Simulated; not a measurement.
**CuSn: what a guessed cell relaxes into**

The task: take a trial cell of CuSn to zero force and stress.

Program: an electronic-structure code. Level of theory: DFT PBE, scalar-relativistic, plane waves, PAW. These are calculated values, not measurements.

## Step 1: Starting point

The structure is orthorhombic, space group Cmmm (No. 65). Conventional cell: a = 4.175 Å, b = 4.687 Å, c = 4.175 Å, α = 90.00°, β = 90.00°, γ = 90.00°. Around Cu (site symmetry mmm) lie 8 Sn at 2.95 to 3.14 Å and 4 Cu at 3.14 Å. Sn (site symmetry mmm) has 8 Cu at 2.95 to 3.14 Å and 4 Sn at 3.14 Å as nearest neighbours.

Coordinates:

```xyz
2
Lattice="2.0875 -2.3434 0.0000 2.0875 2.3434 0.0000 0.0000 0.0000 4.1750" Properties=species:S:1:pos:R:3 pbc="T T T"
Cu    0.0000    0.0000    0.0000
Sn    2.0875    0.0000    2.0875
```

The start is an ordering of an alloy on its end members' structure types: elements ordered on the sites of the Ga type, Cu/Sn on Ga (Cmmm, No. 65).

## Step 2: A first look at the guess

Input file input.yaml:

```yaml
crystal:
  lattice:
    - [2.08749502, -2.34343772, 0.0]
    - [2.08749502, 2.34343772, 0.0]
    - [0.0, 0.0, 4.17499005]
  atoms:
    - { symbol: Cu, position: [0.0, 0.0, 0.0] }
    - { symbol: Sn, position: [0.5, 0.5, 0.5] }
basis:
  ecutwfc: 420
kpoints:
  mp_grid: { grid: [6, 6, 4] }
hamiltonian:
  xc: pbe
scf:
  occupations: { method: gaussian, width: 0.1 }
  lower_state_search: "off"
output:
  forces: true
  stress: true
  eigenvalues: true
```

Run with:

```console
$ dft run input.yaml --threads 1 --pin off --max-ram 2560MiB --backend cpu --events-out ev --progress --plain --runs-dir out
```

Output, cut to the lines that bear on the results:

```text
[...]
SCF converged after 7 iterations
Free energy (F): -12648.926001 eV
[...]
E sigma→0 (E₀):  -12648.922720 eV
Entropy (-TS):   -0.006562 eV (-3.281 meV/atom)
Fermi energy:    12.043774 eV
[...]
--- Forces (eV/Å), atoms counted from 1 ---
  atom   1  Cu    -0.00000000     0.00000000     0.00000000
  atom   2  Sn     0.00000000     0.00000000     0.00000000
[...]
--- Stress (GPa, compression-positive) ---
       -2.912387       0.000000       0.000000
        0.000000      -3.998473       0.000000
        0.000000       0.000000      -6.885954
  P = ⅓ Tr σ = -4.5989 GPa (-45.989 kbar)
--- Band table (eV; the first three rows and the last of 39) ---
  k-point 0: bands = ["-100.3907", "-57.8045", "-57.7744", "-57.7616", "-9.7277", "-9.5699", "-9.4366", "-9.4317", "-9.4211", "1.2730", "8.8599", "9.0357", "9.5230", "9.6002", "9.7285", "10.3887", "12.9232", "16.2536", "16.9167", "20.5903", "20.8610"]
[...]
```

It took 1.3 s on 1 thread of Intel Xeon Platinum 8488C (Sapphire Rapids), shared host; peak memory 0.39 GiB.

The probe gives pressure -4.6 GPa, largest force 0.00 eV/Å, gap on this mesh none (metal). A guess like this is first relaxed loosely on the coarse mesh.

## Step 3: Coarse relaxation

input.yaml: that of step 2 with these lines changed.

```diff
@@ -21 +21,6 @@
   eigenvalues: true
+relax:
+  adjacent_minimum: "off"
+  f_tol: 0.04
+  max_steps: 70
+  cell: { stress_tol: 0.4 }
```

Run with:

```console
$ dft run input.yaml --threads 1 --pin off --max-ram 2560MiB --backend cpu --events-out ev --progress --plain --runs-dir out
```

Output:

```text
Warning: RAYON_NUM_THREADS=1 ignored (pool sized by the plan → 1); use --threads N
Engine: dft, x86_64-unknown-linux-gnu
Pseudopotentials: kind: paw
Pseudopotential: Cu, paw, valence charge 19, recommended cutoff 420 eV (normal), Cu.paw
Pseudopotential: Sn, paw, valence charge 14, recommended cutoff 420 eV (normal), Sn.paw
Functional definition: PBE
  parameter kappa = 0.804
  parameter beta = 0.06672455060314922
  exchange = pbe_x(kappa = kappa, mu = beta*pi^2/3)
  correlation = pbe_c(beta = beta)
Crystal: 2 atoms, lattice volume = 40.847 Å³
Basis set: ecut = 420 eV, 789 PW (Γ), exchange–correlation on 48×48×60 points (8 copies of the dense FFT grid, shifted against one another)
Bands: 21, of which v1, the nominal top of the filled ones, is band 17 counted from 1 (16 counted from 0)
Symmetry: 8 space group operations
Space group: Cmmm (ITA 65), of the structure as read, at distance tolerance 3.4e-5 Å
k-points: 39 of 144
Non-local potential: Cu, projectors of the file, l = 0: 3, l = 1: 2, l = 2: 3, l = 3: 1
Non-local potential: Sn, projectors of the file, l = 0: 2, l = 1: 2, l = 2: 2, l = 3: 2
PAW form: soft (Blöchl's): semilocal exchange-correlation on the pseudo side does not see the compensation charge
PAW one-centre angular grid: Cu, 590 points (default); XC on 64 Gauss nodes
PAW one-centre angular grid: Sn, 590 points (default); XC on 64 Gauss nodes
Initial density: superposition of atomic densities (neutral atoms: chi_scale 0, normalization atom), corrected by the library's trained network
Initial wavefunctions: pseudopotential atomic-orbital guess
Functional: x = pbe(κ = 0.804, μ = 0.2195149727645171), c = pbe(β = 0.06672455060314922)
SCF iter   1: F=—  HF=-12648.928236 eV  |F-HF|=—  |Δ(HF+E_count)|=         —  Δρ=4.12e-3  dr2=6.75e-3  ethr=1.77e-3  ⟨swp⟩=5.5  Hψ=3360  notcnv=0
preconditioner: auto → Kerker (q_TF=auto, 2.633 Å⁻¹)  [metal: Δε(μ)=0.065 eV  Ē_g=15.564 eV  σ=0.100 eV  W_gap=0.34  n_scr=14 (ndim 8)  ℏωp=29.0 eV  f_vac=0.000  D(μ)=1.20/eV (n_scr^D=6)]
SCF iter   2: F=—  HF=-12648.926393 eV  |F-HF|=—  |Δ(HF+E_count)|=   1.84e-3  Δρ=1.28e-3  dr2=1.28e-3  ethr=2.04e-5  ⟨swp⟩=2.0  Hψ=1402  notcnv=0
SCF iter   3: F=—  HF=-12648.926123 eV  |F-HF|=—  |Δ(HF+E_count)|=   2.70e-4  Δρ=1.01e-3  dr2=6.45e-4  ethr=3.88e-6  ⟨swp⟩=2.3  Hψ=1042  notcnv=0
SCF iter   4: F=—  HF=-12648.925998 eV  |F-HF|=—  |Δ(HF+E_count)|=   1.25e-4  Δρ=2.38e-4  dr2=4.44e-5  ethr=1.95e-6  ⟨swp⟩=1.9  Hψ=914  notcnv=0
SCF iter   5: F=—  HF=-12648.926002 eV  |F-HF|=—  |Δ(HF+E_count)|=   3.90e-6  Δρ=6.16e-5  dr2=2.19e-6  ethr=1.35e-7  ⟨swp⟩=2.1  Hψ=1105  notcnv=0
SCF iter   6: F=—  HF=-12648.926000 eV  |F-HF|=—  |Δ(HF+E_count)|=   1.08e-6  Δρ=2.21e-5  dr2=2.85e-7  ethr=6.62e-9  ⟨swp⟩=2.0  Hψ=1288  notcnv=0
SCF iter   7: F=-12648.926001 eV  HF=-12648.926001 eV  |F-HF|=6.01e-9  |Δ(HF+E_count)|=   1.53e-7  Δρ=1.09e-5  dr2=5.40e-8  ethr=3.03e-10  ⟨swp⟩=6.8  Hψ=3528  notcnv=0
SCF 1 converged in 7 iterations: F = -12648.926001 eV  dr2 = 5.40e-8
relax step   1: F+E_penalty+E_count = -12648.92600057 eV  Δ(F+E_penalty+E_count) = +0.000e0 eV  max|allowed force component| = 1.972e-31 eV/Å  Δτ_max = 0.0000 Å  P = -4.599 GPa  Ω = 40.847 Å³  (7 SCF iters, dr2 threshold 1.00e-7 eV, accepted)
Crystal: 2 atoms, lattice volume = 37.574 Å³
Basis set: ecut = 420 eV, 737 PW (Γ), exchange–correlation on 48×48×60 points (8 copies of the dense FFT grid, shifted against one another)
Initial density: handed on by an earlier stage of this run
Initial wavefunctions: those handed on with the density
iter 1 solved again at ethr=3.15e-4 eV; its pass at ethr=3.10e-3 eV (dr2=1.04e-1 eV) is discarded
SCF iter   1: F=—  HF=-12649.010310 eV  |F-HF|=—  |Δ(HF+E_count)|=         —  Δρ=1.92e-2  dr2=1.05e-1  ethr=3.15e-4  ⟨swp⟩=1.0  Hψ=4344  notcnv=0
preconditioner: auto → none  [insulator: Δε(μ)=0.234 eV  Ē_g=15.927 eV  σ=0.100 eV  W_gap=0.80  n_scr=14 (ndim 8)  ℏωp=30.3 eV  f_vac=0.000  D(μ)=0.95/eV (n_scr^D=6)  ε∞_Penn≈4.6]
SCF iter   2: F=—  HF=-12648.994652 eV  |F-HF|=—  |Δ(HF+E_count)|=   1.57e-2  Δρ=1.96e-3  dr2=2.33e-3  ethr=3.15e-4  ⟨swp⟩=2.0  Hψ=1189  notcnv=0
SCF iter   3: F=—  HF=-12648.993400 eV  |F-HF|=—  |Δ(HF+E_count)|=   1.25e-3  Δρ=1.66e-3  dr2=8.99e-4  ethr=7.05e-6  ⟨swp⟩=2.1  Hψ=1668  notcnv=0
SCF iter   4: F=—  HF=-12648.993257 eV  |F-HF|=—  |Δ(HF+E_count)|=   1.43e-4  Δρ=1.91e-4  dr2=6.84e-6  ethr=2.72e-6  ⟨swp⟩=2.0  Hψ=930  notcnv=0
SCF iter   5: F=—  HF=-12648.993268 eV  |F-HF|=—  |Δ(HF+E_count)|=   1.06e-5  Δρ=6.61e-5  dr2=5.39e-7  ethr=2.07e-8  ⟨swp⟩=2.0  Hψ=1100  notcnv=0
SCF iter   6: F=-12648.993268 eV  HF=-12648.993268 eV  |F-HF|=1.43e-8  |Δ(HF+E_count)|=   5.30e-7  Δρ=6.00e-6  dr2=1.17e-8  ethr=6.06e-10  ⟨swp⟩=6.6  Hψ=3695  notcnv=0
SCF 2 converged in 6 iterations: F = -12648.993268 eV  dr2 = 1.17e-8
relax step   2: F+E_penalty+E_count = -12648.99326822 eV  Δ(F+E_penalty+E_count) = -6.727e-2 eV  max|allowed force component| = 6.409e-30 eV/Å  Δτ_max = 0.0000 Å  P = +0.553 GPa  Ω = 37.574 Å³  energy of the carried Pulay correction = +1.229e-3 eV  (6 SCF iters, dr2 threshold 2.00e-7 eV, accepted)
Crystal: 2 atoms, lattice volume = 37.556 Å³
Basis set: ecut = 420 eV, 729 PW (Γ), exchange–correlation on 48×48×60 points (8 copies of the dense FFT grid, shifted against one another)
iter 1 solved again at ethr=1.59e-6 eV; its pass at ethr=3.10e-3 eV (dr2=5.25e-4 eV) is discarded
SCF iter   1: F=—  HF=-12649.001489 eV  |F-HF|=—  |Δ(HF+E_count)|=         —  Δρ=1.45e-3  dr2=4.64e-4  ethr=1.59e-6  ⟨swp⟩=2.1  Hψ=5150  notcnv=0
preconditioner: auto → none  [insulator: Δε(μ)=0.104 eV  Ē_g=16.013 eV  σ=0.100 eV  W_gap=0.54  n_scr=14 (ndim 8)  ℏωp=30.3 eV  f_vac=0.000  D(μ)=1.14/eV (n_scr^D=6)  ε∞_Penn≈4.6]
SCF iter   2: F=—  HF=-12649.001465 eV  |F-HF|=—  |Δ(HF+E_count)|=   2.46e-5  Δρ=6.15e-4  dr2=6.99e-5  ethr=1.40e-6  ⟨swp⟩=2.2  Hψ=1266  notcnv=0
SCF iter   3: F=—  HF=-12649.001482 eV  |F-HF|=—  |Δ(HF+E_count)|=   1.74e-5  Δρ=2.44e-4  dr2=1.16e-5  ethr=2.12e-7  ⟨swp⟩=2.0  Hψ=1027  notcnv=0
SCF iter   4: F=—  HF=-12649.001481 eV  |F-HF|=—  |Δ(HF+E_count)|=   1.27e-6  Δρ=4.74e-5  dr2=4.59e-7  ethr=3.50e-8  ⟨swp⟩=2.1  Hψ=1125  notcnv=0
iter 5 did not close the SCF: its close was put off for the readings that it lacked (scf_convergence_deferred on its scf_iter line)
SCF iter   5: F=-12649.001481 eV  HF=-12649.001481 eV  |F-HF|=5.98e-10  |Δ(HF+E_count)|=   1.08e-7  Δρ=9.55e-6  dr2=1.25e-8  ethr=1.39e-9  ⟨swp⟩=2.0  Hψ=1289  notcnv=0
SCF iter   6: F=-12649.001481 eV  HF=-12649.001481 eV  |F-HF|=7.64e-11  |Δ(HF+E_count)|=   2.81e-9  Δρ=1.03e-6  dr2=1.25e-10  ethr=3.78e-11  ⟨swp⟩=2.5  Hψ=2938  notcnv=0
SCF 3 converged in 6 iterations: F = -12649.001481 eV  dr2 = 1.25e-10
relax step   3: F+E_penalty+E_count = -12649.00148055 eV  Δ(F+E_penalty+E_count) = -8.212e-3 eV  max|allowed force component| = 1.092e-29 eV/Å  Δτ_max = 0.0000 Å  P = +0.952 GPa  Ω = 37.556 Å³  energy of the carried Pulay correction = +1.242e-3 eV  (6 SCF iters, dr2 threshold 2.00e-7 eV, accepted)
[... 11 lines left out ...]
relax step   4: F+E_penalty+E_count = -12649.00547955 eV  Δ(F+E_penalty+E_count) = -3.999e-3 eV  max|allowed force component| = 3.353e-30 eV/Å  Δτ_max = 0.0000 Å  P = +0.058 GPa  Ω = 38.207 Å³  energy of the carried Pulay correction = +9.951e-4 eV  (6 SCF iters, dr2 threshold 2.00e-7 eV, accepted)
[... 12 lines left out ...]
relax step   5: F+E_penalty+E_count = -12649.01058778 eV  Δ(F+E_penalty+E_count) = -5.108e-3 eV  max|allowed force component| = 6.311e-30 eV/Å  Δτ_max = 0.0000 Å  P = -1.277 GPa  Ω = 39.134 Å³  energy of the carried Pulay correction = +6.537e-4 eV  (6 SCF iters, dr2 threshold 2.00e-7 eV, accepted)
[... 12 lines left out ...]
relax step   6: F+E_penalty+E_count = -12649.01502163 eV  Δ(F+E_penalty+E_count) = -4.434e-3 eV  max|allowed force component| = 6.508e-30 eV/Å  Δτ_max = 0.0000 Å  P = -0.126 GPa  Ω = 38.454 Å³  energy of the carried Pulay correction = +9.030e-4 eV  (6 SCF iters, dr2 threshold 2.00e-7 eV, accepted)
[... 11 lines left out ...]
relax step   7: F+E_penalty+E_count = -12649.02312510 eV  Δ(F+E_penalty+E_count) = -8.103e-3 eV  max|allowed force component| = 6.114e-30 eV/Å  Δτ_max = 0.0000 Å  P = -0.544 GPa  Ω = 38.744 Å³  energy of the carried Pulay correction = +7.942e-4 eV  (6 SCF iters, dr2 threshold 2.00e-7 eV, accepted)
[... 13 lines left out ...]
relax step   8: F+E_penalty+E_count = -12649.02554466 eV  Δ(F+E_penalty+E_count) = -2.420e-3 eV  max|allowed force component| = 6.311e-30 eV/Å  Δτ_max = 0.0000 Å  P = -0.246 GPa  Ω = 38.567 Å³  energy of the carried Pulay correction = +8.595e-4 eV  (6 SCF iters, dr2 threshold 2.00e-7 eV, accepted)
[... 13 lines left out ...]
relax step   9: F+E_penalty+E_count = -12649.02602116 eV  Δ(F+E_penalty+E_count) = -4.765e-4 eV  max|allowed force component| = 6.114e-30 eV/Å  Δτ_max = 0.0000 Å  P = +0.067 GPa  Ω = 38.388 Å³  energy of the carried Pulay correction = +9.266e-4 eV  (6 SCF iters, dr2 threshold 2.00e-7 eV, accepted)
Basis set: ecut = 420 eV, 763 PW (Γ), exchange–correlation on 48×48×50 points (8 copies of the dense FFT grid, shifted against one another)
Initial wavefunctions: pseudopotential atomic-orbital guess (no wavefunctions were taken with the density)
iter 1 solved again at ethr=1.75e-8 eV; its pass at ethr=3.10e-3 eV (dr2=5.79e-6 eV) is discarded
SCF iter   1: F=—  HF=-12649.024811 eV  |F-HF|=—  |Δ(HF+E_count)|=         —  Δρ=6.24e-4  dr2=5.32e-6  ethr=1.75e-8  ⟨swp⟩=4.0  Hψ=5883  notcnv=0
preconditioner: auto → none  [insulator: Δε(μ)=0.171 eV  Ē_g=15.925 eV  σ=0.100 eV  W_gap=0.64  n_scr=16 (ndim 8)  ℏωp=30.0 eV  f_vac=0.000  D(μ)=0.48/eV (n_scr^D=0)  ε∞_Penn≈4.5]
SCF iter   2: F=—  HF=-12649.025267 eV  |F-HF|=—  |Δ(HF+E_count)|=   4.56e-4  Δρ=3.25e-4  dr2=3.02e-6  ethr=1.61e-8  ⟨swp⟩=2.0  Hψ=1067  notcnv=0
SCF iter   3: F=—  HF=-12649.025419 eV  |F-HF|=—  |Δ(HF+E_count)|=   1.52e-4  Δρ=7.90e-5  dr2=9.52e-7  ethr=9.14e-9  ⟨swp⟩=2.0  Hψ=1066  notcnv=0
SCF iter   4: F=—  HF=-12649.025421 eV  |F-HF|=—  |Δ(HF+E_count)|=   2.39e-6  Δρ=1.30e-5  dr2=5.50e-9  ethr=2.88e-9  ⟨swp⟩=2.0  Hψ=1271  notcnv=0
iter 5 did not close the SCF: its close was put off for the readings that it lacked (scf_convergence_deferred on its scf_iter line)
SCF iter   5: F=-12649.025422 eV  HF=-12649.025422 eV  |F-HF|=1.13e-10  |Δ(HF+E_count)|=   2.43e-7  Δρ=9.54e-7  dr2=2.72e-10  ethr=1.67e-11  ⟨swp⟩=2.0  Hψ=1213  notcnv=0
SCF iter   6: F=-12649.025422 eV  HF=-12649.025422 eV  |F-HF|=3.64e-12  |Δ(HF+E_count)|=  2.49e-10  Δρ=2.09e-7  dr2=1.25e-11  ethr=1.00e-12  ⟨swp⟩=2.5  Hψ=2696  notcnv=0
SCF 10 converged in 6 iterations: F = -12649.025422 eV  dr2 = 1.25e-11
relax step  10: F+E_penalty+E_count = -12649.02542167 eV  Δ(F+E_penalty+E_count) = +5.995e-4 eV  max|allowed force component| = 0.000e0 eV/Å  Δτ_max = 0.0000 Å  P = +0.063 GPa  Ω = 38.388 Å³  stress off target by 1.13e-1 GPa  SCF on the basis re-selected at this cell (its energy is not comparable with the rows above)  (6 SCF iters)
basis re-selected at this cell: Δ(F+E_penalty+E_count) = +5.995e-4 eV, ΔP = -0.004 GPa vs the last step (what re-selecting the basis moved, of the pressure what is left beyond the Pulay correction that the steps carried, after the strain that the cell walked since its last selection, with what the two solves' SCF thresholds leave and, on support functions, any second-order correction that the steps lacked; it is no measure of the basis error at this ecutwfc). The dense FFT grid was sized anew with the basis: this SCF ran on 24×24×25 points, the steps before it on 24×24×30, so part of this shift can come from that change (see relax.cell in the input reference). This SCF's stress stands 1.13e-1 GPa from its target on what of the cell is left free (relax.cell.stress_tol is 4.00e-1 GPa) and its largest allowed force component is 0.00e0 eV/Å (relax.f_tol is 4.00e-2 eV/Å): within both
SCF converged after 6 iterations
Free energy (F): -12649.025422 eV
Harris-Foulkes:  -12649.025422 eV  (|F-HF|=3.64e-12)
Internal energy: -12649.023036 eV  (E = F + TS)
E sigma→0 (E₀):  -12649.024229 eV
Entropy (-TS):   -0.002386 eV (-1.193 meV/atom)
Fermi energy:    13.037799 eV
--- Per-component energies (eV) ---
  E_band       = -483.135415
  E_kinetic    = 486.388247
  E_local      = -5586.265638  (includes V_loc(G=0)·N_el)
  E_nonlocal   = 363.270232
  E_hartree    = 2640.243926
  E_xc         = -471.186518
  E_vxc        = -210.306188  (∫ρ·V_xc dr)
  E_paw        = -5804.338494  (= ΣΔE_a)
  E_vpaw       = -816.710477  (= ΣTr[D̂ρ^β])
  E_aug_tail   = 0.000272  (compensation charges beyond the density's cutoff)
  E_ewald      = -4277.135062
  E_smearing   = -0.002386  (= −TS)
  E_closure    = -0.000000  (closes the sum)
  Σ components = -12649.025422   (vs F -12649.025422, Δ=0.00e0)
--- Forces (eV/Å), atoms counted from 1 ---
  atom   1  Cu     0.00000000     0.00000000     0.00000000
  atom   2  Sn     0.00000000     0.00000000     0.00000000
  max |Σ_I F_I| component: 0.00e0 eV/Å
--- Stress (GPa, compression-positive) ---
        0.054640       0.000000       0.000000
        0.000000       0.021365       0.000000
        0.000000       0.000000       0.113060
  P = ⅓ Tr σ = 0.0630 GPa (0.630 kbar)
--- Band table (eV; the first three rows and the last of 39) ---
  k-point 0: bands = ["-99.6278", "-57.0407", "-57.0266", "-56.9742", "-8.5722", "-8.5149", "-8.3847", "-8.3728", "-8.3517", "2.0025", "9.7416", "9.8040", "10.2533", "10.3804", "10.3996", "13.1795", "15.8506", "16.3508", "16.7898", "20.5054", "20.7962"]
  k-point 1: bands = ["-99.6278", "-57.0407", "-57.0268", "-56.9742", "-8.5700", "-8.4843", "-8.3933", "-8.3810", "-8.3484", "2.6692", "8.7713", "9.8193", "10.0767", "10.2913", "10.3959", "10.6382", "16.8893", "17.6304", "20.0382", "21.1690", "22.1426"]
  k-point 2: bands = ["-99.6278", "-57.0407", "-57.0270", "-56.9741", "-8.5678", "-8.4549", "-8.4019", "-8.3892", "-8.3440", "3.9137", "6.4354", "9.8347", "9.9235", "10.2087", "10.3833", "10.4170", "18.7681", "19.1053", "21.1043", "21.6671", "21.8688"]
  k-point 38: bands = ["-99.6275", "-57.0425", "-57.0267", "-56.9767", "-8.4979", "-8.4847", "-8.4485", "-8.3211", "-8.2669", "8.8127", "9.0192", "9.0860", "9.4334", "10.4691", "10.6350", "12.9512", "13.6963", "14.0810", "14.1129", "15.2990", "15.6092"]
--- Relaxed structure (9 steps of the walk, 9 accepted, 1 SCFs on fresh bases) ---
  F+E_penalty+E_count = -12649.02542167 eV   max|allowed force component| = 0.000e0 eV/Å   (the final SCF, on the basis selected at the relaxed cell)
  cell:  # Å, volume = 38.3879 Å³
    - [2.135615587208604, -2.450277459045539, 0.0]
    - [2.135615587208604, 2.450277459045539, 0.0]
    - [0.0, 0.0, 3.6679762772929903]
  atoms:
    - { symbol: Cu, position: [-1.621763739761251e-36, -1.621763739761251e-36, 0.0] }
    - { symbol: Sn, position: [0.5, 0.5, 0.49999999999999994] }
```

Wall time 15 s (1 thread of Intel Xeon Platinum 8488C (Sapphire Rapids), shared host); peak memory 0.42 GiB.

Step by step:

```
step  E - E(step 1) (eV/cell)  largest force component (eV/Å)  pressure (GPa)  volume (Å³)
   1                   0.0000                          0.0000           -4.60        40.85
   2                  -0.0673                          0.0000            0.55        37.57
   3                  -0.0755                          0.0000            0.95        37.56
   4                  -0.0795                          0.0000            0.06        38.21
   5                  -0.0846                          0.0000           -1.28        39.13
   6                  -0.0890                          0.0000           -0.13        38.45
   7                  -0.0971                          0.0000           -0.54        38.74
   8                  -0.0995                          0.0000           -0.25        38.57
   9                  -0.1000                          0.0000            0.07        38.39
  10                  -0.0994                          0.0000            0.06        38.39
```

Step 1 is the start. Step 10 repeats the geometry before it on a plane-wave basis chosen anew for that cell, so its energy need not be comparable with the rows above.

Lengths and angles in the start's conventional setting:

|  | before | after | change |
| --- | --- | --- | --- |
| a (Å) | 4.175 | 4.271 | +2.3 % |
| b (Å) | 4.687 | 4.901 | +4.6 % |
| c (Å) | 4.175 | 3.668 | -12.1 % |
| volume (Å³/atom) | 20.42 | 19.19 | -6.0 % |
| shortest distance (Å) | 2.952 | 2.815 | -4.6 % |
| space group (0.01 Å) | Cmmm | Cmmm | same |

Forces and stress were held to the start's 8 operations: a distortion of lower symmetry was not tested.

(Continued in part 2 of 4.)
